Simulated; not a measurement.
# LuP: stress in a strained cell

LuP is deformed so: x and y strained by +2 %, z held. What stress and forces result, by LAPW, PAW and all-electron datasets made for the crystal?

Computed with an electronic-structure code (DFT PBE, scalar-relativistic, unless a step's input says otherwise).

2 further runs of the same task are left out: 1 that didn't finish, 1 set aside as unsound or not needed.

### 1 The structure to begin with

It takes space group Fm-3m (No. 225, cubic). The conventional cell has a = 5.525 Å, b = 5.525 Å, c = 5.525 Å, α = 90.00°, β = 90.00°, γ = 90.00°. Lu (site symmetry m-3m) is surrounded by 6 P at 2.76 Å. P (site symmetry m-3m) has 6 Lu at 2.76 Å as nearest neighbours.

Coordinates:

```cif
data_structure
_symmetry_space_group_name_H-M 'Fm-3m'
_symmetry_Int_Tables_number 225
_cell_length_a 5.5249
_cell_length_b 5.5249
_cell_length_c 5.5249
_cell_angle_alpha 90.000
_cell_angle_beta 90.000
_cell_angle_gamma 90.000
_cell_volume 168.65
loop_
_atom_site_label
_atom_site_type_symbol
_atom_site_symmetry_multiplicity
_atom_site_Wyckoff_symbol
_atom_site_fract_x
_atom_site_fract_y
_atom_site_fract_z
_atom_site_occupancy
Lu1 Lu 4 a 0.00000 0.00000 0.00000 1
P1 P 4 b 0.50000 0.00000 0.00000 1
```

The file gives the conventional cell by its symmetry; the runs use the cell typed in the input.

Atoms are numbered in the order of the input: Lu1, P2.

### 2 After the deformation

Space group Fm-3m before, I4/mmm after.

### 3 LAPW, all electrons

input.yaml

```yaml
crystal:
  lattice:
    - [0.0, 2.8177214941, 2.762472053]
    - [2.8177214941, 0.0, 2.762472053]
    - [2.8177214941, 2.8177214941, 0.0]
  atoms:
    - { symbol: Lu, position: [0.0, 0.0, 0.0] }
    - { symbol: P, position: [0.5, 0.5, 0.5] }
kpoints:
  mp_grid: { grid: [12, 12, 12] }
scf:
  occupations: { method: fermi_dirac, width: 0.05 }
hamiltonian:
  xc: pbe
  pseudopotentials: { kind: all_electron, lapw: { basis_error: 0.00025 } }
output:
  forces: true
  stress: true
  eigenvalues: true
```

The run is started by

```bash
$ dft run input.yaml --threads 1 --pin off --max-ram 2048MiB --backend cpu --events-out ev --progress --plain --runs-dir out
```

Output (excerpt; [...] marks lines left out):

```text
LAPW: plane waves up to 8.060 Å⁻¹, error target 2.5e-4 eV per atom; small_component_spin mean_spin; P in spheres of 1.178 Å, 13 of its electrons in bands, Dirac shells []; Lu in spheres of 1.585 Å, 35 of its electrons in bands, Dirac shells []
[...]
Pseudopotentials: kind: all_electron
Pseudopotential: Lu, LAPW, valence charge 35, Koelling and Harmon's equation, gaussian nucleus
Pseudopotential: P, LAPW, valence charge 13, Koelling and Harmon's equation, gaussian nucleus
Functional definition: PBE
[...]
Crystal: 2 atoms, lattice volume = 43.866 Å³
Basis set: ecut = 247.53742164300328 eV, 387 PW (Γ), exchange–correlation at level 2
Bands: 29, of which v1, the nominal top of the filled ones, is band 24 counted from 1 (23 counted from 0)
Symmetry: 16 space group operations
Space group: I4/mmm (ITA 139), of the structure as read, at distance tolerance 3.5e-5 Å
k-points: 163 of 1728
[...]
SCF iter   1: F=—  HF=-405555.676357 eV  |F-HF|=—  |Δ(HF+E_count)|=         —  Δρ=4.13e-2  dr2=1.52e0  ethr=3.17e-3  ⟨swp⟩=2.0  Hψ=29883  notcnv=0
[...]
the basis was enlarged: its passes take 1.6 MiB over the memory plan, 1 of 1 planned eigensolver slots
[...]
SCF iter  10: F=-405555.165779 eV  HF=-405555.165779 eV  |F-HF|=1.68e-8  |Δ(HF+E_count)|=   1.82e-7  Δρ=6.40e-6  dr2=1.30e-8  ethr=8.20e-10  ⟨swp⟩=3.0  Hψ=14462  notcnv=0
[...]
SCF converged after 10 iterations
Free energy (F): -405555.165779 eV
[...]
E sigma→0 (E₀):  -405555.164739 eV
Entropy (-TS):   -0.002082 eV (-1.041 meV/atom)
Fermi energy:    13.301819 eV
[...]
--- Forces (eV/Å), atoms counted from 1 ---
  atom   1  Lu    -0.00000000     0.00000000     0.00000000
  atom   2  P      0.00000000     0.00000000    -0.00000000
[...]
--- Stress (GPa, compression-positive) ---
       -4.219283       0.000000       0.000000
        0.000000      -4.219283       0.000000
        0.000000       0.000000      -1.006456
  P = ⅓ Tr σ = -3.1483 GPa (-31.483 kbar)
--- Band table (eV; the first three rows and the last of 163) ---
[...]
```

It took 57 s on 1 thread of Arm Neoverse V1, shared host.

This run gives: pressure -3.15 GPa; no gap.

### 4 Frozen-core PAW

input.yaml, as its differences from that of step 3:

```diff
@@ -14,3 +14,3 @@
   xc: pbe
-  pseudopotentials: { kind: all_electron, lapw: { basis_error: 0.00025 } }
+  pseudopotentials: { kind: paw }
 output:
@@ -19 +19,2 @@
   eigenvalues: true
+  efg: { contact_densities: true }
```

The run is started by

```bash
$ dft run input.yaml --threads 1 --pin off --max-ram 2048MiB --backend cpu --events-out ev --progress --plain --runs-dir out
```

Output (excerpt; [...] marks lines left out):

```text
Lu: output.efg is read without spin–orbit coupling, which moves field gradients at and beside such atoms by some per cent and up to a factor of two; PAW files take it under magnetization.noncollinear and magnetization.spin_orbit
[...]
Pseudopotentials: kind: paw
Pseudopotential: Lu, paw, valence charge 25, recommended cutoff 420 eV (normal)
Pseudopotential: P, paw, valence charge 5, recommended cutoff 420 eV (normal)
[... 1 set-up line as earlier in the session ...]
[...]
Crystal: 2 atoms, lattice volume = 43.866 Å³
Basis set: ecut = 420 eV, 877 PW (Γ), exchange–correlation on 54×54×54 points (8 copies of the dense FFT grid, shifted against one another)
Bands: 19, of which v1, the nominal top of the filled ones, is band 15 counted from 1 (14 counted from 0)
[... 2 set-up lines as earlier in the session ...]
k-points: 163 of 1728
[...]
  atom   1  Lu     0.00000000     0.00000000     0.00000000
  atom   2  P      0.00000000     0.00000000     0.00000000
[...]
--- Stress (GPa, compression-positive) ---
       -4.222493       0.000000       0.000000
        0.000000      -4.222493       0.000000
        0.000000       0.000000      -1.007924
  P = ⅓ Tr σ = -3.1510 GPa (-31.510 kbar)
--- PAW observables at the nuclei: V_zz in 10²¹ V/m², potentials from the cell's mean, atoms counted from 1 ---
  atom   1  Lu V_zz =    -4.521043   η = 0.0000   by run symmetry: allowed
            electrostatic potential = -13867.743038 V   contact ρ = 6964837.118919 e/Å³
  atom   2  P  V_zz =    -0.712557   η = 0.0000   by run symmetry: allowed
            electrostatic potential = -1500.006291 V   contact ρ = 16018.444696 e/Å³
--- Band table (eV; the first three rows and the last of 163) ---
  k-point 0: bands = ["-43.8708", "-14.5075", "-14.5075", "-14.4944", "1.0399", "7.2983", "7.2983", "7.3013", "7.3404", "7.3892", "7.3892", "7.3906", "12.4366", "12.4366", "12.4829", "13.5367", "13.5367", "13.7161", "14.3279"]
[...]
```

Wall time 11 s (1 thread of Arm Neoverse V1, shared host).

Result: pressure -3.15 GPa; no gap; Vzz Lu1 -4.52 (η = 0.00), P2 -0.71 (η = 0.00) (10²¹ V/m²).

### 5 All-electron PAW on datasets made for the crystal

input.yaml, as its differences from that of step 4:

```diff
@@ -14,3 +14,3 @@
   xc: pbe
-  pseudopotentials: { kind: paw }
+  pseudopotentials: { kind: all_electron, datasets: crystal }
 output:
```

The run is started by

```bash
$ dft run input.yaml --threads 1 --pin off --max-ram 2048MiB --backend cpu --events-out ev --progress --plain --runs-dir out
```

Output (excerpt; [...] marks lines left out):

```text
[...]
Lu: output.efg is read without spin–orbit coupling, which moves field gradients at and beside such atoms by some per cent and up to a factor of two; PAW files take it under magnetization.noncollinear and magnetization.spin_orbit
[...]
[... 1 set-up line as earlier in the session ...]
Pseudopotential: Lu, paw, valence charge 25, recommended cutoff 340 eV (normal), Koelling and Harmon's equation, gaussian nucleus
Pseudopotential: P, paw, valence charge 5, recommended cutoff 340 eV (normal), Koelling and Harmon's equation, gaussian nucleus
[... 1 set-up line as earlier in the session ...]
[...]
Crystal: 2 atoms, lattice volume = 43.866 Å³
Basis set: ecut = 340 eV, 609 PW (Γ), exchange–correlation on 48×48×48 points (8 copies of the dense FFT grid, shifted against one another)
Bands: 19, of which v1, the nominal top of the filled ones, is band 15 counted from 1 (14 counted from 0)
[... 1 set-up line as earlier in the session ...]
[...]
  atom   1  Lu     0.00000000     0.00000000     0.00000000
  atom   2  P      0.00000000     0.00000000     0.00000000
[...]
--- Stress (GPa, compression-positive) ---
       -4.219469       0.000000       0.000000
        0.000000      -4.219469       0.000000
        0.000000       0.000000      -1.006522
  P = ⅓ Tr σ = -3.1485 GPa (-31.485 kbar)
--- PAW observables at the nuclei: V_zz in 10²¹ V/m², potentials from the cell's mean, atoms counted from 1 ---
  atom   1  Lu V_zz =    -4.726135   η = 0.0000   by run symmetry: allowed
            electrostatic potential = -13867.730892 V   contact ρ = 6961813.206709 e/Å³
  atom   2  P  V_zz =    -0.712383   η = 0.0000   by run symmetry: allowed
            electrostatic potential = -1499.771092 V   contact ρ = 16031.399466 e/Å³
--- Band table (eV; the first three rows and the last of 163) ---
  k-point 0: bands = ["-42.5805", "-13.2169", "-13.2169", "-13.2043", "2.3329", "8.5843", "8.5843", "8.5870", "8.6266", "8.6752", "8.6752", "8.6766", "13.7288", "13.7288", "13.7748", "14.8300", "14.8300"]
[...]
```

It took 30 s on 1 thread of Arm Neoverse V1, shared host.

In short: pressure -3.15 GPa; no gap; Vzz Lu1 -4.73 (η = 0.00), P2 -0.71 (η = 0.00) (10²¹ V/m²).

### 6 Stress and forces compared

Stress (GPa, compression positive):

| method | xx | yy | zz | yz | xz | xy |
| --- | --- | --- | --- | --- | --- | --- |
| LAPW | -4.22 | -4.22 | -1.01 | 0.00 | 0.00 | 0.00 |
| PAW | -4.22 | -4.22 | -1.01 | 0.00 | 0.00 | 0.00 |
| crystal datasets | -4.22 | -4.22 | -1.01 | 0.00 | 0.00 | 0.00 |

| method | pressure (GPa) | Vzz Lu1 (10²¹ V/m²) | Vzz P2 (10²¹ V/m²) | SCF cycles, all passes | time |
| --- | --- | --- | --- | --- | --- |
| LAPW | -3.15 | – | – | 10 | 57 s |
| PAW | -3.15 | -4.52 | -0.71 | 7 | 11 s |
| crystal datasets | -3.15 | -4.73 | -0.71 | 11 | 30 s |

### 7 Summary of results

| quantity | value |
| --- | --- |
| pressure | LAPW -3.15, PAW -3.15, crystal datasets -3.15 GPa |
| largest shear or deviatoric stress (LAPW) | 2.14 GPa |

**Reading.** The largest part of the stress beyond the pressure is 2.14 GPa in size, in the zz component; the atoms are carried along and not relaxed. No run of the undeformed cell stands beside it, so the pressure holds what the given cell had before the change. PAW: stress within 0.01 GPa of LAPW. Crystal datasets: stress within 0.01 GPa of LAPW. Spin-orbit coupling is left out, though the cell holds Lu; in elements this heavy it can shift bands and gaps by tenths of an eV.
